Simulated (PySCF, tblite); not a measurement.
# C5H5B: Lewis adducts, NMR shifts

What do calculations give for the Lewis adducts, NMR shifts of C5H5B (`BC#CC#CC`)?

Programs: tblite 0.8.0 and PySCF 2.14.0, with routines of our own; each step states its level. All values are computed. Atoms count from 0.

### 1 The starting structure

11 atoms, charge 0, multiplicity 1; geometry from: start built from the parent or by distance geometry.

### 2 Optimising the geometry with GFN2-xTB

Job settings and geometry (Å):

```
{"job": {"kind": "relax", "xc": "GFN2-xTB", "basis": "xTB"}, "charge": 0, "multiplicity": 1}
B     -2.917900     0.520300     2.428300
C     -1.757000     0.305700     1.459800
C     -0.789100     0.127000     0.725300
C      0.302100    -0.035200    -0.166900
C      1.244000    -0.198100    -0.881500
C      2.390500    -0.361000    -1.791500
H     -2.822900     1.251700     3.376900
H     -3.682100    -0.360100     2.610600
H      2.961400    -1.281200    -1.512000
H      1.961600    -0.445300    -2.802900
H      3.120200     0.481400    -1.713100
```

On the command line:

```
$ OMP_NUM_THREADS=1 python redox_run.py task.json out
```

The driver reads the jobs from task.json and runs them one after another.

Output:

```text
step      E/eV     max force
  0    -390.34916    3.808
  1    -390.28075    6.127
  2    -390.51238    1.261
  3    -390.57858    0.889
  4    -390.63725    1.041
  5    -390.65136    1.327
  6    -390.66615    0.411
  7    -390.67321    0.284
  8    -390.68627    0.179
  9    -390.69052    0.203
 10    -390.69396    0.150
 11    -390.69654    0.100
 12    -390.69820    0.085
 13    -390.69883    0.057
 14    -390.69915    0.043
 15    -390.69940    0.038
 16    -390.69964    0.057
 17    -390.69995    0.067
 18    -390.70040    0.065
 19    -390.70089    0.046
 20    -390.70122    0.040
 21    -390.70137    0.026
 22    -390.70144    0.023
 23    -390.70151    0.018
 24    -390.70157    0.012
 25    -390.70160    0.013
 26    -390.70162    0.014
 27    -390.70164    0.016
 28    -390.70170    0.020
 29    -390.70179    0.022
 30    -390.70192    0.023
 31    -390.70202    0.026
 32    -390.70207    0.023
 33    -390.70211    0.018
 34    -390.70217    0.016
 35    -390.70223    0.018
 36    -390.70230    0.025
 37    -390.70236    0.026
 38    -390.70243    0.023
 39    -390.70251    0.021
 40    -390.70258    0.019
 41    -390.70262    0.014
 42    -390.70264    0.011
 43    -390.70265    0.009
```

The steps of the relaxation: (not every step is listed) (the energy doesn't fall at every step)

| step | energy from step 0 (eV) | largest force (eV/Å) |
| --- | --- | --- |
| 0 | 0.0000 | 3.8078 |
| 1 | 0.0684 | 6.1275 |
| 2 | -0.1632 | 1.2614 |
| 3 | -0.2294 | 0.8887 |
| 4 | -0.2881 | 1.0411 |
| 5 | -0.3022 | 1.3266 |
| 6 | -0.3170 | 0.4114 |
| 7 | -0.3240 | 0.2842 |
| 8 | -0.3371 | 0.1794 |
| 11 | -0.3474 | 0.1000 |
| 14 | -0.3500 | 0.0428 |
| 17 | -0.3508 | 0.0667 |
| 20 | -0.3521 | 0.0397 |
| 23 | -0.3524 | 0.0185 |
| 26 | -0.3525 | 0.0141 |
| 29 | -0.3526 | 0.0225 |
| 32 | -0.3529 | 0.0232 |
| 35 | -0.3531 | 0.0179 |
| 38 | -0.3533 | 0.0226 |
| 39 | -0.3534 | 0.0214 |
| 40 | -0.3534 | 0.0194 |
| 41 | -0.3535 | 0.0136 |
| 42 | -0.3535 | 0.0112 |
| 43 | -0.3535 | 0.0090 |

Distances of close pairs at the start and the end, largest changes first:

| bond | before (Å) | after (Å) | change (Å) |
| --- | --- | --- | --- |
| C2–C3 | 1.419 | 1.353 | -0.066 |
| B0–C1 | 1.527 | 1.485 | -0.042 |
| C4–C5 | 1.473 | 1.440 | -0.033 |
| B0–H6 | 1.202 | 1.172 | -0.030 |
| C5–H8 | 1.118 | 1.091 | -0.028 |
| C5–H10 | 1.117 | 1.091 | -0.027 |
| C3–C4 | 1.193 | 1.210 | +0.016 |
| C5–H9 | 1.102 | 1.091 | -0.011 |

The end geometry stands in the next job.

### 3 Vibrational analysis with GFN2-xTB

Job settings and geometry (Å):

```
{"job": {"kind": "ir", "xc": "GFN2-xTB", "basis": "xTB"}, "charge": 0, "multiplicity": 1}
B     -2.806173     0.429530     2.474424
C     -1.668446     0.257591     1.535088
C     -0.736466     0.113592     0.760530
C      0.300149    -0.042610    -0.094288
C      1.229088    -0.185309    -0.855862
C      2.333246    -0.354577    -1.764616
H     -2.804768     1.325397     3.229493
H     -3.694587    -0.333864     2.452246
H      2.880938    -1.264748    -1.517082
H      1.964825    -0.435408    -2.788016
H      3.013043     0.495747    -1.698915
```

Output:

```text
mode    cm-1     km/mol
  1      11.5      0.09
  2      91.4      0.66
  3      94.4      0.66
  4     222.7      0.31
  5     223.6      0.09
  6     272.7      0.92
  7     302.4      0.65
  8     396.4      0.02
  9     436.2      2.17
 10     594.2     10.10
 11     790.8    158.34
 12     817.5      7.88
 13     986.1      5.34
 14    1011.0     13.57
 15    1021.8     11.13
 16    1164.2     38.93
 17    1324.4     78.01
 18    1390.7     12.56
 19    1445.3      7.07
 20    1447.1      6.14
 21    2215.5     84.83
 22    2322.9    229.46
 23    2613.5    218.17
 24    2641.8    135.11
 25    2991.8     21.54
 26    2992.2     18.52
 27    3001.6     33.89
ZPE 196.330  H(298)-E 220.430  G(298)-E 113.630 kJ/mol  S 358.21 J/(mol K)
```

Which atoms move in the most intense modes:

| cm⁻¹ | km/mol | atoms |
| --- | --- | --- |
| 791 | 158.3 | H6 35 %, H7 35 %, B0 27 % |
| 1164 | 38.9 | H6 34 %, H7 34 %, B0 16 % |
| 1324 | 78.0 | C1 20 %, C4 18 %, B0 15 %, C2 14 % |
| 2216 | 84.8 | C2 49 %, C1 46 % |
| 2323 | 229.5 | C3 49 %, C4 46 % |
| 2614 | 218.2 | H6 49 %, H7 47 % |
| 2642 | 135.1 | H7 46 %, H6 43 %, B0 11 % |
| 3002 | 33.9 | H8 34 %, H9 34 %, H10 30 % |

### 4 Geometry optimisation at PBE0-D3(BJ)/ma-def2-SVP

Settings changed since step 3:

```diff
@@ -1,2 +1,2 @@
-{"job": {"kind": "ir", "xc": "GFN2-xTB", "basis": "xTB"}, "charge": 0, "multiplicity": 1}
+{"job": {"xc": "PBE0", "basis": "ma-def2-SVP", "d3": "d3bj", "grid": 1, "kind": "geom"}, "charge": 0, "multiplicity": 1}
 B     -2.806173     0.429530     2.474424
```

Output:

```text
step   0  E = -217.83005907  max force = 0.014096
step   1  E = -217.83232982  max force = 0.002202
step   2  E = -217.83234214  max force = 0.000428
optimisation converged
```

Wall time 14 s (1 thread of Arm Neoverse V1, shared host); peak memory 0.47 GiB.

Step by step:

| step | energy from step 0 (eV) | largest force component (eV/Å) |
| --- | --- | --- |
| 0 | 0.0000 | 0.7248 |
| 1 | -0.0618 | 0.1132 |
| 2 | -0.0621 | 0.0220 |

Close pairs (by a distance rule), those that changed most:

| bond | before (Å) | after (Å) | change (Å) |
| --- | --- | --- | --- |
| B0–H7 | 1.172 | 1.208 | +0.036 |
| B0–H6 | 1.172 | 1.208 | +0.036 |
| C1–C2 | 1.220 | 1.233 | +0.012 |
| B0–C1 | 1.485 | 1.498 | +0.012 |
| C3–C4 | 1.210 | 1.221 | +0.011 |
| C5–H8 | 1.091 | 1.102 | +0.011 |
| C5–H9 | 1.091 | 1.101 | +0.011 |
| C5–H10 | 1.091 | 1.101 | +0.010 |

Final coordinates:

```
B    -2.8315    0.4274    2.4910
C    -1.6830    0.2561    1.5454
C    -0.7383    0.1131    0.7666
C     0.3065   -0.0412   -0.0931
C     1.2428   -0.1828   -0.8642
C     2.3519   -0.3506   -1.7784
H    -2.8394    1.3481    3.2723
H    -3.7517   -0.3542    2.4744
H     2.9117   -1.2691   -1.5405
H     1.9926   -0.4391   -2.8159
H     3.0505    0.4988   -1.7266
```

| at the end point | value |
| --- | --- |
| point group (found at 0.08 Å tolerance) | C1 |
| rotational constants (GHz, main isotopes) | 93.580, 1.156, 1.150 |
| dipole moment (D) | 3.11 |

### 5 Relaxing the molecule with GFN2-xTB

This step treats C₃H₆O, `CC(C)=O`.

Job settings and geometry (Å):

```
{"job": {"kind": "relax", "xc": "GFN2-xTB", "basis": "xTB"}, "charge": 0, "multiplicity": 1}
O      0.129700     1.443500    -1.074200
C      0.049600     0.500800    -0.376900
C     -1.259900    -0.009100     0.077100
C      1.243300    -0.231100     0.121300
H     -1.713500     0.754600     0.746000
H     -1.134100    -0.970600     0.603700
H     -1.881500    -0.094800    -0.859100
H      1.680900    -0.766200    -0.736600
H      1.980900     0.446600     0.611000
H      0.922400    -1.064300     0.842700
```

Output:

```text
step      E/eV     max force
  0    -367.96660    3.062
  1    -368.07877    3.054
  2    -368.15744    0.679
  3    -368.17648    0.429
  4    -368.19822    0.439
  5    -368.20628    0.217
  6    -368.21131    0.187
  7    -368.21533    0.224
  8    -368.21750    0.198
  9    -368.21874    0.100
 10    -368.21963    0.097
 11    -368.22035    0.074
 12    -368.22090    0.075
 13    -368.22144    0.076
 14    -368.22204    0.089
 15    -368.22254    0.062
 16    -368.22283    0.043
 17    -368.22302    0.049
 18    -368.22322    0.059
 19    -368.22342    0.058
 20    -368.22358    0.031
 21    -368.22368    0.031
 22    -368.22379    0.040
 23    -368.22400    0.076
 24    -368.22437    0.109
 25    -368.22492    0.119
 26    -368.22558    0.094
 27    -368.22638    0.110
 28    -368.22752    0.119
 29    -368.22939    0.192
 30    -368.23262    0.281
 31    -368.23758    0.310
 32    -368.24340    0.287
 33    -368.23577    0.494
 34    -368.24920    0.345
 35    -368.25148    0.173
 36    -368.25645    0.139
 37    -368.26034    0.213
 38    -368.26476    0.259
 39    -368.27533    0.183
 40    -368.27683    0.085
 41    -368.27771    0.120
 42    -368.27853    0.096
 43    -368.28012    0.099
 44    -368.28075    0.095
 45    -368.28194    0.068
 46    -368.28245    0.046
 47    -368.28266    0.039
 48    -368.28274    0.024
 49    -368.28281    0.031
 50    -368.28289    0.036
 51    -368.28302    0.036
 52    -368.28322    0.045
 53    -368.28342    0.037
 54    -368.28356    0.027
 55    -368.28362    0.025
 56    -368.28367    0.014
 57    -368.28372    0.018
 58    -368.28374    0.011
 59    -368.28375    0.006
```

Along the way: (not every step is listed)

| step | energy from step 0 (eV) | largest force (eV/Å) |
| --- | --- | --- |
| 0 | 0.0000 | 3.0622 |
| 1 | -0.1122 | 3.0536 |
| 2 | -0.1908 | 0.6792 |
| 3 | -0.2099 | 0.4287 |
| 4 | -0.2316 | 0.4390 |
| 5 | -0.2397 | 0.2169 |
| 6 | -0.2447 | 0.1871 |
| 7 | -0.2487 | 0.2244 |
| 8 | -0.2509 | 0.1977 |
| 12 | -0.2543 | 0.0753 |
| 16 | -0.2562 | 0.0432 |
| 20 | -0.2570 | 0.0314 |
| 24 | -0.2578 | 0.1089 |
| 28 | -0.2609 | 0.1195 |
| 32 | -0.2768 | 0.2871 |
| 36 | -0.2898 | 0.1388 |
| 40 | -0.3102 | 0.0847 |
| 44 | -0.3141 | 0.0949 |
| 48 | -0.3161 | 0.0237 |
| 52 | -0.3166 | 0.0452 |
| 54 | -0.3170 | 0.0271 |
| 55 | -0.3170 | 0.0252 |
| 56 | -0.3171 | 0.0136 |
| 57 | -0.3171 | 0.0178 |
| 58 | -0.3171 | 0.0109 |
| 59 | -0.3171 | 0.0065 |

Distances of close pairs at the start and the end, largest changes first:

| bond | before (Å) | after (Å) | change (Å) |
| --- | --- | --- | --- |
| C3–H9 | 1.148 | 1.087 | -0.061 |
| C2–H6 | 1.127 | 1.087 | -0.040 |
| C1–C2 | 1.477 | 1.509 | +0.032 |
| C3–H8 | 1.115 | 1.087 | -0.028 |
| O0–C1 | 1.175 | 1.204 | +0.028 |
| C2–H4 | 1.112 | 1.089 | -0.023 |
| C1–C3 | 1.486 | 1.509 | +0.023 |
| C2–H5 | 1.103 | 1.087 | -0.017 |

The final coordinates are the input of the step that follows.

### 6 Vibrational analysis with GFN2-xTB

Job settings and geometry (Å):

```
{"job": {"kind": "ir", "xc": "GFN2-xTB", "basis": "xTB"}, "charge": 0, "multiplicity": 1}
O      0.184353     1.501683    -1.089086
C      0.066425     0.530569    -0.388001
C     -1.273480    -0.072314    -0.045054
C      1.245613    -0.185437     0.222991
H     -1.506136     0.156551     0.993747
H     -1.247071    -1.153299    -0.155362
H     -2.049063     0.349739    -0.678322
H      1.385837    -1.135442    -0.290085
H      2.147540     0.409765     0.109568
H      1.063747    -0.392507     1.274548
```

Output:

```text
mode    cm-1     km/mol
  1      87.7      0.12
  2     107.5      0.30
  3     377.3      1.24
  4     486.2      0.58
  5     519.3     14.88
  6     840.2      5.10
  7     875.5      0.08
  8     930.9      4.99
  9    1058.8     35.99
 10    1067.7      4.28
 11    1198.6    171.90
 12    1366.0     44.04
 13    1372.7     28.13
 14    1447.3      2.35
 15    1456.1      9.04
 16    1458.2     11.01
 17    1467.4     15.66
 18    1783.8    341.99
 19    3019.6      1.39
 20    3021.4     12.50
 21    3039.2     10.19
 22    3041.7     10.80
 23    3059.0     15.87
 24    3060.2     15.06
ZPE 216.179  H(298)-E 232.781  G(298)-E 145.090 kJ/mol  S 294.12 J/(mol K)
```

The strongest bands and the atoms that carry them (share of the mass-weighted mode):

| cm⁻¹ | km/mol | atoms |
| --- | --- | --- |
| 1059 | 36.0 | C1 29 %, H7 13 %, H4 13 % |
| 1199 | 171.9 | C1 62 %, H8 10 %, H6 10 % |
| 1366 | 44.0 | H7 15 %, H4 15 %, H9 14 %, H5 13 % |
| 1373 | 28.1 | H4 15 %, H7 15 %, H5 15 %, H9 15 % |
| 1467 | 15.7 | H8 25 %, H6 25 %, H7 14 %, H4 14 % |
| 1784 | 342.0 | C1 62 %, O0 36 % |
| 3059 | 15.9 | H6 61 %, H8 30 % |
| 3060 | 15.1 | H8 59 %, H6 27 % |

### 7 Optimising the geometry at PBE0-D3(BJ)/ma-def2-SVP

This step treats C3H6O, `CC(C)=O`.

Settings changed since step 6:

```diff
@@ -1,2 +1,2 @@
-{"job": {"kind": "ir", "xc": "GFN2-xTB", "basis": "xTB"}, "charge": 0, "multiplicity": 1}
+{"job": {"xc": "PBE0", "basis": "ma-def2-SVP", "d3": "d3bj", "grid": 1, "kind": "geom"}, "charge": 0, "multiplicity": 1}
 O      0.184353     1.501683    -1.089086
```

Output:

```text
step   0  E = -192.79843344  max force = 0.009439
step   1  E = -192.79934960  max force = 0.002218
step   2  E = -192.79935953  max force = 0.000199
optimisation converged
```

It took 7.2 s on 1 thread of Arm Neoverse V1, shared host; peak memory 0.41 GiB.

Relaxation path:

| step | energy from step 0 (eV) | largest force component (eV/Å) |
| --- | --- | --- |
| 0 | 0.0000 | 0.4854 |
| 1 | -0.0249 | 0.1141 |
| 2 | -0.0252 | 0.0102 |

Close pairs (by a distance rule), those that changed most:

| bond | before (Å) | after (Å) | change (Å) |
| --- | --- | --- | --- |
| C3–H9 | 1.087 | 1.101 | +0.014 |
| C2–H4 | 1.089 | 1.103 | +0.014 |
| C2–H5 | 1.087 | 1.101 | +0.014 |
| C3–H7 | 1.089 | 1.103 | +0.014 |
| C2–H6 | 1.087 | 1.097 | +0.011 |
| C3–H8 | 1.087 | 1.097 | +0.011 |
| O0–C1 | 1.204 | 1.209 | +0.006 |
| C1–C3 | 1.509 | 1.508 | -0.000 |

Where it ended (Å):

```
O     0.2119    1.5170   -1.0409
C     0.0746    0.5240   -0.3645
C    -1.2874   -0.0561   -0.0723
C     1.2565   -0.1966    0.2345
H    -1.5490    0.1590    0.9774
H    -1.2892   -1.1513   -0.1841
H    -2.0439    0.3952   -0.7265
H     1.3937   -1.1607   -0.2830
H     2.1667    0.4050    0.1185
H     1.0850   -0.4268    1.2976
```

| at the end point | value |
| --- | --- |
| point group (found at 0.08 Å tolerance) | C2 |
| rotational constants (GHz, main isotopes) | 10.199, 8.557, 4.940 |
| dipole moment (D) | 3.20 |

### 8 Single point (C₅H₅B): wB97X-D3(BJ)/ma-def2-SVP

Geometry: PBE0-D3(BJ)/ma-def2-SVP.

Job settings and geometry (Å):

```
{"job": {"kind": "sp", "xc": "wB97X", "basis": "ma-def2-SVP", "d3": "d3bj", "grid": 2}, "charge": 0, "multiplicity": 1}
B     -2.831466     0.427428     2.490962
C     -1.682953     0.256118     1.545359
C     -0.738289     0.113065     0.766625
C      0.306507    -0.041195    -0.093146
C      1.242791    -0.182773    -0.864196
C      2.351927    -0.350631    -1.778447
H     -2.839396     1.348128     3.272278
H     -3.751710    -0.354213     2.474374
H      2.911745    -1.269080    -1.540504
H      1.992608    -0.439121    -2.815878
H      3.050537     0.498837    -1.726598
```

Output:

```text
coarse grid: 9616 points
cycle   1  E = -218.1438169762  dE =  8.573e-01  |g| = 2.955e-01  |ddm| = 5.382e+01
cycle   2  E = -218.1625275848  dE = -1.871e-02  |g| = 2.391e-01  |ddm| = 3.494e+00
cycle   3  E = -218.1760609448  dE = -1.353e-02  |g| = 7.557e-02  |ddm| = 2.761e+00
cycle   4  E = -218.1779066961  dE = -1.846e-03  |g| = 1.739e-02  |ddm| = 1.359e+00
cycle   5  E = -218.1780131702  dE = -1.065e-04  |g| = 3.997e-03  |ddm| = 1.560e-01
cycle   6  E = -218.1780222280  dE = -9.058e-06  |g| = 2.432e-03  |ddm| = 7.687e-02
final grid: 94112 points
cycle   7  E = -218.2057660424  dE = -9.356e-06  |g| = 3.038e-03  |ddm| = 2.552e-01
cycle   8  E = -218.2057647082  dE =  1.334e-06  |g| = 4.005e-03  |ddm| = 5.380e-02
cycle   9  E = -218.2057685467  dE = -3.838e-06  |g| = 3.460e-04  |ddm| = 2.135e-02
cycle  10  E = -218.2057686346  dE = -8.795e-08  |g| = 1.628e-04  |ddm| = 4.539e-03
cycle  11  E = -218.2057686765  dE = -4.190e-08  |g| = 9.196e-05  |ddm| = 2.158e-03
cycle  12  E = -218.2057686904  dE = -1.386e-08  |g| = 5.345e-05  |ddm| = 7.987e-04
cycle  13  E = -218.2057686937  dE = -3.330e-09  |g| = 1.853e-05  |ddm| = 4.136e-04
converged SCF energy = -218.2057686937
```

Run time: 4.3 s. Hardware: 1 thread of Arm Neoverse V1, shared host; peak memory 0.65 GiB.

### 9 Optimising the geometry with GFN2-xTB

This step treats C₅H₆B−, `[BH3-]C#CC#CC`.

Job settings and geometry (Å):

```
{"job": {"kind": "relax", "xc": "GFN2-xTB", "basis": "xTB"}, "charge": -1, "multiplicity": 1}
B     -2.815200     0.421300     2.485700
C     -1.693700     0.264800     1.522300
C     -0.720800     0.105500     0.769800
C      0.304000    -0.026600    -0.113700
C      1.239600    -0.186600    -0.852900
C      2.340900    -0.352400    -1.787200
H     -2.839000     1.354000     3.261300
H     -3.740300    -0.345200     2.479400
H      2.920800    -1.275900    -1.541700
H      1.983300    -0.441800    -2.810600
H      3.043600     0.494900    -1.733500
H     -3.240300     1.109800     1.569700
```

Output:

```text
step      E/eV     max force
  0    -408.98659    3.715
  1    -409.17370    4.528
  2    -409.65396    2.285
  3    -409.95168    3.635
  4    -409.92370    4.151
  5    -410.06850    0.677
  6    -410.09088    0.404
  7    -410.11585    0.636
  8    -410.12922    0.500
  9    -410.14161    0.312
 10    -410.15374    0.456
 11    -410.16633    0.503
 12    -410.17919    0.439
 13    -410.19309    0.321
 14    -410.20190    0.191
 15    -410.20451    0.143
 16    -410.20591    0.123
 17    -410.20755    0.124
 18    -410.20919    0.114
 19    -410.21097    0.139
 20    -410.21279    0.196
 21    -410.21435    0.151
 22    -410.21569    0.101
 23    -410.21714    0.112
 24    -410.21875    0.148
 25    -410.22037    0.158
 26    -410.22156    0.096
 27    -410.22211    0.044
 28    -410.22236    0.042
 29    -410.22264    0.051
 30    -410.22307    0.091
 31    -410.22365    0.096
 32    -410.22421    0.073
 33    -410.22458    0.055
 34    -410.22485    0.047
 35    -410.22520    0.076
 36    -410.22569    0.076
 37    -410.22626    0.076
 38    -410.22681    0.073
 39    -410.22735    0.074
 40    -410.22809    0.082
 41    -410.22916    0.106
 42    -410.23033    0.127
 43    -410.23115    0.069
 44    -410.23173    0.053
 45    -410.23211    0.061
 46    -410.23241    0.045
 47    -410.23257    0.021
 48    -410.23262    0.014
 49    -410.23264    0.014
 50    -410.23265    0.008
```

Relaxation path: (not every step is listed) (the energy doesn't fall at every step)

| step | energy from step 0 (eV) | largest force (eV/Å) |
| --- | --- | --- |
| 0 | 0.0000 | 3.7150 |
| 1 | -0.1871 | 4.5285 |
| 2 | -0.6674 | 2.2854 |
| 3 | -0.9651 | 3.6346 |
| 4 | -0.9371 | 4.1509 |
| 5 | -1.0819 | 0.6766 |
| 6 | -1.1043 | 0.4037 |
| 7 | -1.1293 | 0.6362 |
| 8 | -1.1426 | 0.4996 |
| 11 | -1.1797 | 0.5035 |
| 14 | -1.2153 | 0.1909 |
| 17 | -1.2210 | 0.1239 |
| 20 | -1.2262 | 0.1963 |
| 23 | -1.2305 | 0.1115 |
| 26 | -1.2350 | 0.0956 |
| 29 | -1.2361 | 0.0507 |
| 32 | -1.2376 | 0.0725 |
| 35 | -1.2386 | 0.0757 |
| 38 | -1.2402 | 0.0727 |
| 41 | -1.2426 | 0.1060 |
| 44 | -1.2451 | 0.0530 |
| 45 | -1.2455 | 0.0607 |
| 46 | -1.2458 | 0.0446 |
| 47 | -1.2460 | 0.0206 |
| 48 | -1.2460 | 0.0137 |
| 49 | -1.2461 | 0.0142 |
| 50 | -1.2461 | 0.0083 |

Close pairs (by a distance rule), those that changed most:

| bond | before (Å) | after (Å) | change (Å) |
| --- | --- | --- | --- |
| B0–C1 | 1.487 | 1.563 | +0.076 |
| B0–H7 | 1.201 | 1.225 | +0.023 |
| C5–H8 | 1.118 | 1.095 | -0.023 |
| C1–C2 | 1.240 | 1.219 | -0.021 |
| B0–H6 | 1.213 | 1.225 | +0.011 |
| C3–C4 | 1.203 | 1.211 | +0.008 |
| C5–H9 | 1.088 | 1.095 | +0.007 |
| C5–H10 | 1.102 | 1.095 | -0.007 |

The final coordinates are the input of the step that follows.

### 10 Vibrational analysis with GFN2-xTB

Job settings and geometry (Å):

```
{"job": {"kind": "ir", "xc": "GFN2-xTB", "basis": "xTB"}, "charge": -1, "multiplicity": 1}
B     -2.958300     0.587052     2.319940
C     -1.728795     0.362239     1.382065
C     -0.769110     0.185808     0.651021
C      0.299340    -0.009790    -0.163697
C      1.253227    -0.185719    -0.888871
C      2.396798    -0.395640    -1.758606
H     -2.580783     1.130856     3.350388
H     -3.463772    -0.497093     2.582145
H      2.935446    -1.307021    -1.478486
H      2.078546    -0.494703    -2.801753
H      3.093930     0.446353    -1.692726
H     -3.773671     1.299318     1.747205
```

Output:

```text
mode    cm-1     km/mol
  1     -26.5      0.00
  2      89.2      5.08
  3      89.3      5.08
  4     198.4      7.09
  5     198.5      7.08
  6     245.1      0.13
  7     245.4      0.12
  8     395.1      1.29
  9     395.2      1.29
 10     543.4     22.46
 11     849.8     25.46
 12     849.8     25.53
 13     879.5     72.13
 14    1032.4      5.92
 15    1032.6      5.92
 16    1156.3    344.60
 17    1228.9     85.77
 18    1228.9     85.77
 19    1254.1     63.23
 20    1396.7     39.72
 21    1486.8      0.06
 22    1487.0      0.06
 23    2087.6    592.86
 24    2088.7    592.81
 25    2201.9    217.61
 26    2210.0    931.74
 27    2323.2    242.72
 28    2914.1     90.06
 29    2914.2     90.07
 30    2941.1    199.55
ZPE 215.266  H(298)-E 240.061  G(298)-E 134.784 kJ/mol  S 353.10 J/(mol K)
```

Which atoms move in the most intense modes:

| cm⁻¹ | km/mol | atoms |
| --- | --- | --- |
| 1156 | 344.6 | H6 25 %, H11 25 %, H7 25 %, B0 21 % |
| 2088 | 592.9 | H11 51 %, H6 39 % |
| 2089 | 592.8 | H7 59 %, H6 22 %, H11 10 % |
| 2202 | 217.6 | H7 25 %, H6 24 %, H11 24 %, C2 12 % |
| 2210 | 931.7 | C2 38 %, C1 35 % |
| 2323 | 242.7 | C3 49 %, C4 45 % |
| 2914 | 90.1 | H9 60 %, H8 22 % |
| 2941 | 199.6 | H8 33 %, H9 33 %, H10 32 % |

(Part 1 of 4 ends here.)
